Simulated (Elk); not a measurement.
# NiMoIrPdW (P3m1) in Elk: optical spectrum with PBE

Aim: the optical spectrum of NiMoIrPdW with PBE.

Everything below comes from runs of Elk 11.2.3 (patched build). Logs are shortened: lines on timing, memory, paths and dates and some standing lists are left out, and cuts for length are marked.

**1. Starting point**

Symmetry: P3m1, No. 156, trigonal system. Conventional cell: a = 4.117 Å, b = 4.117 Å, c = 5.446 Å, α = 90.00°, β = 90.00°, γ = 120.00°. Ni (site symmetry 3m) has 3 Mo at 2.38 Å and 3 Ir at 2.69 Å as nearest neighbours. Mo (site symmetry 3m) is surrounded by 3 Ni at 2.38 Å and 3 Ir at 2.70 Å and 2 Pd at 2.72 to 2.73 Å. Pd (site symmetry 3m) is surrounded by 3 W at 2.68 Å and 2 Mo at 2.72 to 2.73 Å and 3 Ir at 2.77 Å. Ir (site symmetry 3m) has 2 W at 2.66 to 2.78 Å and 3 Ni at 2.69 Å and 3 Mo at 2.70 Å and 3 Pd at 2.77 Å as nearest neighbours. W (site symmetry 3m) is surrounded by 2 Ir at 2.66 to 2.78 Å and 3 Pd at 2.68 Å and 3 Mo at 2.81 Å and 3 Ni at 2.82 Å.

The cell was built by a generator and needn't be a form met in nature.

**2. Optical spectrum, PBE, collinear spin, ferromagnetic start**

The input, elk.in:

```
tasks
  0
  120
  121

xctype
  20

rgkmax
  8.0

gmaxvr
  14.0

lmaxapw
  10

lmaxo
  10

nrmtscf
  1.5

nempty
  14

epspot
  1e-06

epsengy
  1e-05

maxscl
  120

stype
  3

swidth
  0.004997908

spinpol
  .true.

reducebf
  0.5

wplot
  160 100 0
  0.0 0.8

optcomp
  1 1
  2 2
  3 3

sppath
  './'

avec
  7.78009694139 0.00000000000 0.00000000000
  -3.89005791933 6.73776180557 0.00000000000
  0.00000000000 0.00000000000 10.29107052949

atoms
  5
  'Ni.in'
  1
  0.0000000000 0.0000000000 0.9577500000   0.000 0.000 1.000
  'Mo.in'
  1
  0.6666700000 0.3333300000 0.9616100000   0.000 0.000 1.000
  'Pd.in'
  1
  0.6666700000 0.3333300000 0.4629500000   0.000 0.000 0.000
  'Ir.in'
  1
  0.3333300000 0.6666700000 0.7257200000   0.000 0.000 0.600
  'W.in'
  1
  0.3333300000 0.6666700000 0.2364200000   0.000 0.000 0.000

ngridk
  5 5 3
```

The input, Ni.in:

```
 'Ni'                                       : spsymb
 'nickel'                                   : spname
  -28.0000                                  : spzn
   106991.5231                              : spmass
  0.377964E-06    2.0600    41.5377    500    : rminsp, rmt, rmaxsp, nrmt
  10                                        : nstsp
   1   0   1   2.00000  T                   : nsp, lsp, ksp, occsp, spcore
   2   0   1   2.00000  T
   2   1   1   2.00000  T
   2   1   2   4.00000  T
   3   0   1   2.00000  T
   3   1   1   2.00000  F
   3   1   2   4.00000  F
   3   2   2   4.00000  F
   3   2   3   4.00000  F
   4   0   1   2.00000  F
   1                                        : apword
    0.1500   0  F                           : apwe0, apwdm, apwve
   0                                        : nlx
   5                                        : nlorb
   0   2                                    : lorbl, lorbord
    0.1500   0  F                           : lorbe0, lorbdm, lorbve
    0.1500   1  F
   1   2                                    : lorbl, lorbord
    0.1500   0  F                           : lorbe0, lorbdm, lorbve
    0.1500   1  F
   2   2                                    : lorbl, lorbord
    0.1500   0  F                           : lorbe0, lorbdm, lorbve
    0.1500   1  F
   1   2                                    : lorbl, lorbord
    0.1500   0  F                           : lorbe0, lorbdm, lorbve
   -2.5905   0  T
   2   2                                    : lorbl, lorbord
    0.1500   0  F                           : lorbe0, lorbdm, lorbve
   -0.3317   0  T
```

The input, Mo.in:

```
 'Mo'                                       : spsymb
 'molybdenum'                               : spname
  -42.0000                                  : spzn
   174887.9214                              : spmass
  0.308607E-06    2.2300    48.6428    600    : rminsp, rmt, rmaxsp, nrmt
  15                                        : nstsp
   1   0   1   2.00000  T                   : nsp, lsp, ksp, occsp, spcore
   2   0   1   2.00000  T
   2   1   1   2.00000  T
   2   1   2   4.00000  T
   3   0   1   2.00000  T
   3   1   1   2.00000  T
   3   1   2   4.00000  T
   3   2   2   4.00000  T
   3   2   3   6.00000  T
   4   0   1   2.00000  F
   4   1   1   2.00000  F
   4   1   2   4.00000  F
   4   2   2   3.00000  F
   4   2   3   2.00000  F
   5   0   1   1.00000  F
   1                                        : apword
    0.1500   0  F                           : apwe0, apwdm, apwve
   0                                        : nlx
   6                                        : nlorb
   0   2                                    : lorbl, lorbord
    0.1500   0  F                           : lorbe0, lorbdm, lorbve
    0.1500   1  F
   1   2                                    : lorbl, lorbord
    0.1500   0  F                           : lorbe0, lorbdm, lorbve
    0.1500   1  F
   2   2                                    : lorbl, lorbord
    0.1500   0  F                           : lorbe0, lorbdm, lorbve
    0.1500   1  F
   0   2                                    : lorbl, lorbord
    0.1500   0  F                           : lorbe0, lorbdm, lorbve
   -2.3643   0  T
   1   2                                    : lorbl, lorbord
    0.1500   0  F                           : lorbe0, lorbdm, lorbve
   -1.3863   0  T
   2   2                                    : lorbl, lorbord
    0.1500   0  F                           : lorbe0, lorbdm, lorbve
   -0.1404   0  T
```

The input, Pd.in:

```
 'Pd'                                       : spsymb
 'palladium'                                : spname
  -46.0000                                  : spzn
   193991.7927                              : spmass
  0.294884E-06    2.2300    40.2224    500    : rminsp, rmt, rmaxsp, nrmt
  14                                        : nstsp
   1   0   1   2.00000  T                   : nsp, lsp, ksp, occsp, spcore
   2   0   1   2.00000  T
   2   1   1   2.00000  T
   2   1   2   4.00000  T
   3   0   1   2.00000  T
   3   1   1   2.00000  T
   3   1   2   4.00000  T
   3   2   2   4.00000  T
   3   2   3   6.00000  T
   4   0   1   2.00000  F
   4   1   1   2.00000  F
   4   1   2   4.00000  F
   4   2   2   4.00000  F
   4   2   3   6.00000  F
   1                                        : apword
    0.1500   0  F                           : apwe0, apwdm, apwve
   0                                        : nlx
   6                                        : nlorb
   0   2                                    : lorbl, lorbord
    0.1500   0  F                           : lorbe0, lorbdm, lorbve
    0.1500   1  F
   1   2                                    : lorbl, lorbord
    0.1500   0  F                           : lorbe0, lorbdm, lorbve
    0.1500   1  F
   2   2                                    : lorbl, lorbord
    0.1500   0  F                           : lorbe0, lorbdm, lorbve
    0.1500   1  F
   0   2                                    : lorbl, lorbord
    0.1500   0  F                           : lorbe0, lorbdm, lorbve
   -3.1379   0  T
   1   2                                    : lorbl, lorbord
    0.1500   0  F                           : lorbe0, lorbdm, lorbve
   -1.8352   0  T
   2   2                                    : lorbl, lorbord
    0.1500   0  F                           : lorbe0, lorbdm, lorbve
   -0.1522   0  T
```

The input, Ir.in:

```
 'Ir'                                       : spsymb
 'iridium'                                  : spname
  -77.0000                                  : spzn
   350390.1562                              : spmass
  0.227921E-06    2.4000    45.0507    700    : rminsp, rmt, rmaxsp, nrmt
  22                                        : nstsp
   1   0   1   2.00000  T                   : nsp, lsp, ksp, occsp, spcore
   2   0   1   2.00000  T
   2   1   1   2.00000  T
   2   1   2   4.00000  T
   3   0   1   2.00000  T
   3   1   1   2.00000  T
   3   1   2   4.00000  T
   3   2   2   4.00000  T
   3   2   3   6.00000  T
   4   0   1   2.00000  T
   4   1   1   2.00000  T
   4   1   2   4.00000  T
   4   2   2   4.00000  T
   4   2   3   6.00000  T
   4   3   3   6.00000  F
   4   3   4   8.00000  F
   5   0   1   2.00000  T
   5   1   1   2.00000  F
   5   1   2   4.00000  F
   5   2   2   4.00000  F
   5   2   3   3.00000  F
   6   0   1   2.00000  F
   1                                        : apword
    0.1500   0  F                           : apwe0, apwdm, apwve
   0                                        : nlx
   7                                        : nlorb
   0   2                                    : lorbl, lorbord
    0.1500   0  F                           : lorbe0, lorbdm, lorbve
    0.1500   1  F
   1   2                                    : lorbl, lorbord
    0.1500   0  F                           : lorbe0, lorbdm, lorbve
    0.1500   1  F
   2   2                                    : lorbl, lorbord
    0.1500   0  F                           : lorbe0, lorbdm, lorbve
    0.1500   1  F
   3   2                                    : lorbl, lorbord
    0.1500   0  F                           : lorbe0, lorbdm, lorbve
    0.1500   1  F
   3   2                                    : lorbl, lorbord
    0.1500   0  F                           : lorbe0, lorbdm, lorbve
   -2.2294   0  T
   1   2                                    : lorbl, lorbord
    0.1500   0  F                           : lorbe0, lorbdm, lorbve
   -1.8716   0  T
   2   2                                    : lorbl, lorbord
    0.1500   0  F                           : lorbe0, lorbdm, lorbve
   -0.2478   0  T
```

The input, W.in:

```
 'W'                                        : spsymb
 'tungsten'                                 : spname
  -74.0000                                  : spzn
   335119.8193                              : spmass
  0.232495E-06    2.4000    42.8814    700    : rminsp, rmt, rmaxsp, nrmt
  22                                        : nstsp
   1   0   1   2.00000  T                   : nsp, lsp, ksp, occsp, spcore
   2   0   1   2.00000  T
   2   1   1   2.00000  T
   2   1   2   4.00000  T
   3   0   1   2.00000  T
   3   1   1   2.00000  T
   3   1   2   4.00000  T
   3   2   2   4.00000  T
   3   2   3   6.00000  T
   4   0   1   2.00000  T
   4   1   1   2.00000  T
   4   1   2   4.00000  T
   4   2   2   4.00000  T
   4   2   3   6.00000  T
   4   3   3   6.00000  F
   4   3   4   8.00000  F
   5   0   1   2.00000  F
   5   1   1   2.00000  F
   5   1   2   4.00000  F
   5   2   2   3.00000  F
   5   2   3   1.00000  F
   6   0   1   2.00000  F
   1                                        : apword
    0.1500   0  F                           : apwe0, apwdm, apwve
   0                                        : nlx
   8                                        : nlorb
   0   2                                    : lorbl, lorbord
    0.1500   0  F                           : lorbe0, lorbdm, lorbve
    0.1500   1  F
   1   2                                    : lorbl, lorbord
    0.1500   0  F                           : lorbe0, lorbdm, lorbve
    0.1500   1  F
   2   2                                    : lorbl, lorbord
    0.1500   0  F                           : lorbe0, lorbdm, lorbve
    0.1500   1  F
   3   2                                    : lorbl, lorbord
    0.1500   0  F                           : lorbe0, lorbdm, lorbve
    0.1500   1  F
   3   2                                    : lorbl, lorbord
    0.1500   0  F                           : lorbe0, lorbdm, lorbve
   -1.1774   0  T
   0   2                                    : lorbl, lorbord
    0.1500   0  F                           : lorbe0, lorbdm, lorbve
   -2.8962   0  T
   1   2                                    : lorbl, lorbord
    0.1500   0  F                           : lorbe0, lorbdm, lorbve
   -1.4828   0  T
   2   2                                    : lorbl, lorbord
    0.1500   0  F                           : lorbe0, lorbdm, lorbve
   -0.1560   0  T
```

Potentials or basis: APW+lo.

The run is started by

```console
$ OMP_NUM_THREADS=8 elk
```

INFO.OUT:

```text
┌─────────────────────────┐
│ Elk code version 11.2.3 │
└─────────────────────────┘

All units are atomic (Hartree, Bohr, etc.)

┌─────────────────────────────────────────────────┐
│ Ground-state run starting from atomic densities │
└─────────────────────────────────────────────────┘

Lattice vectors :
   7.780096941       0.000000000       0.000000000
  -3.890057919       6.737761806       0.000000000
   0.000000000       0.000000000       10.29107053

Reciprocal lattice vectors :
  0.8075973030      0.4662676383      -0.000000000
   0.000000000      0.9325330115       0.000000000
   0.000000000      -0.000000000      0.6105472982

Unit cell volume      :    539.4624454
Brillouin zone volume :   0.4598099748

Muffin-tin inner radius fraction :   0.1000000000E-01

Nuclei treated as point charges

Species : 1 (Ni)
 parameters loaded from : Ni.in
 name : nickel
 nuclear charge    :   -28.00000000
 electronic charge :    28.00000000
 atomic mass :    106991.5231
 muffin-tin radius :    2.060000000
 number of radial points in muffin-tin :    749
 inner part over the whole radius :   0.9877188950E-02
 number on inner part of muffin-tin    :    532
 approximate nuclear radius :   0.7325707712E-04
 number of mesh points to nuclear radius :    268
 atomic positions (lattice), magnetic fields (Cartesian) :
  1 :   0.00000000  0.00000000  0.00000000    0.00000000  0.00000000  1.00000000

Species : 2 (Mo)
 parameters loaded from : Mo.in
 name : molybdenum
 nuclear charge    :   -42.00000000
[... 262 lines left out ...]
Absolute change in total energy (target)   :   0.6068424342     (  0.1000000000E-04)

[... 61 loops left out; their totals and residuals stand in TOTENERGY.OUT and RMSDVS.OUT ...]

┌──────────────────┐
│ Loop number : 64 │
└──────────────────┘

Energies :
 Fermi                       :     0.41318482326651
 sum of occupied eigenvalues :     -27143.387885073
 electron kinetic            :      49582.504898713
 core electron kinetic       :      47749.112582483
 Coulomb                     :     -93217.971425410
 Coulomb potential           :     -75411.050064026
 nuclear-nuclear             :     -4498.4384343307
 electron-nuclear            :     -102133.17215915
 Madelung                    :     -55512.446393397
 xc potential                :     -1314.8427197595
 xc effective B-field        :    -0.94377402801841E-10
 external B-field            :      0.0000000000000
 exchange                    :     -990.97887894984
 correlation                 :     -15.233322666411
 electron entropic           :    -0.99888310422832E-02
[... 32 lines left out ...]
 interstitial                :   0.2534751771E-04
 muffin-tins
  species : 1 (Ni)
   atom 1                    :  -0.3069541234E-04
  species : 2 (Mo)
   atom 1                    :   0.2445248827E-04
  species : 3 (Pd)
   atom 1                    :   0.1622883411E-05
  species : 4 (Ir)
   atom 1                    :   0.7117673922E-05
  species : 5 (W)
   atom 1                    :   0.4826794236E-04
 total in muffin-tins        :   0.5076557563E-04
 total moment                :   0.7611309335E-04

RMS change in Kohn-Sham potential (target) :   0.4306154195E-06 (  0.1000000000E-05)
Absolute change in total energy (target)   :   0.2448694431E-05 (  0.1000000000E-04)

Convergence targets achieved

┌──────────────────┐
│ Loop number : 65 │
└──────────────────┘

Energies :
 Fermi                       :     0.41318482337158
 sum of occupied eigenvalues :     -27143.387885299
 electron kinetic            :      49582.504899694
 core electron kinetic       :      47749.112582425
 Coulomb                     :     -93217.971426483
 Coulomb potential           :     -75411.050063082
 nuclear-nuclear             :     -4498.4384343307
 electron-nuclear            :     -102133.17216228
 Madelung                    :     -55512.446394941
 xc potential                :     -1314.8427219098
 xc effective B-field        :    -0.93477226228857E-10
 external B-field            :      0.0000000000000
 exchange                    :     -990.97887905059
 correlation                 :     -15.233322666633
 electron entropic           :    -0.99888313010939E-02
[... 32 lines left out ...]
 interstitial                :   0.2522345580E-04
 muffin-tins
  species : 1 (Ni)
   atom 1                    :  -0.3056242222E-04
  species : 2 (Mo)
   atom 1                    :   0.2430960427E-04
  species : 3 (Pd)
   atom 1                    :   0.1618663128E-05
  species : 4 (Ir)
   atom 1                    :   0.7063356740E-05
  species : 5 (W)
   atom 1                    :   0.4804440971E-04
 total in muffin-tins        :   0.5047361162E-04
 total moment                :   0.7569706743E-04

┌──────────────────────────────┐
│ Self-consistent loop stopped │
└──────────────────────────────┘

Warning : core states of species 1 leak from the muffin-tin :   0.1673544534E-02

Warning : core states of species 4 leak from the muffin-tin :   0.1830789731E-02

Wrote STATE.OUT
```

Wall time 1.9 h (8 threads of Arm Neoverse N1, shared host); peak memory 3.3 GiB.

Results:

```yaml
Free_energy: -1214762.2344 eV
Band_gap_on_the_k_mesh: none (metal or under the smearing width)
Net_moment: 0.00 μB per cell
Density_of_states_at_the_Fermi_level: 4.53 states/eV per cell
```

Levels at points of the mesh, in eV from the Fermi level:
Spin up:
```
           k point  band 50  band 51  band 52  band 53  band 54  band 55
(0.00, 0.00, 0.00)    -0.96    -0.74    -0.74     0.84     0.84     1.83
```
Spin down:
| k point | band 49 | band 50 | band 51 | band 52 | band 53 | band 54 | band 55 | band 56 |
| --- | --- | --- | --- | --- | --- | --- | --- | --- |
| (0.00, 0.00, 0.00) | -1.69 | -0.96 | -0.74 | -0.74 | 0.84 | 0.84 | 1.83 | 1.83 |

Dielectric function (mean over the directions given):
| energy (eV) | real part | imaginary part |
| --- | --- | --- |
| 0.27 | 103.26 | 71.91 |
| 1.22 | 7.89 | 41.90 |
| 2.31 | 2.67 | 29.12 |
| 3.27 | -2.44 | 22.23 |
| 4.35 | -6.38 | 13.16 |
| 5.31 | -5.40 | 9.24 |
| 6.39 | -4.83 | 5.90 |
| 7.48 | -3.21 | 3.05 |
| 8.44 | -1.60 | 2.81 |
| 9.52 | -0.75 | 2.59 |
| 10.48 | -0.28 | 2.17 |
| 11.56 | -0.43 | 1.99 |
| 12.52 | -0.31 | 2.06 |
| 13.61 | -0.24 | 1.53 |
| 14.69 | 0.05 | 1.44 |
| 15.65 | 0.40 | 1.72 |
| 16.73 | 0.39 | 1.74 |
| 17.69 | 0.03 | 1.88 |
| 18.78 | -0.02 | 1.52 |
| 19.86 | 0.15 | 1.50 |

Caveat: the k mesh is coarse (spacing up to 0.38 Å⁻¹), so the values aren't converged; the basis isn't converged for spectra; no other magnetic states were tried; spectra need much finer meshes, so this one isn't converged; independent-particle spectra lack excitons; the intraband (Drude) part of a metal's response may be missing; some core charge leaks from the spheres. Spin-orbit coupling is left out, which matters for the levels of Ir, W.
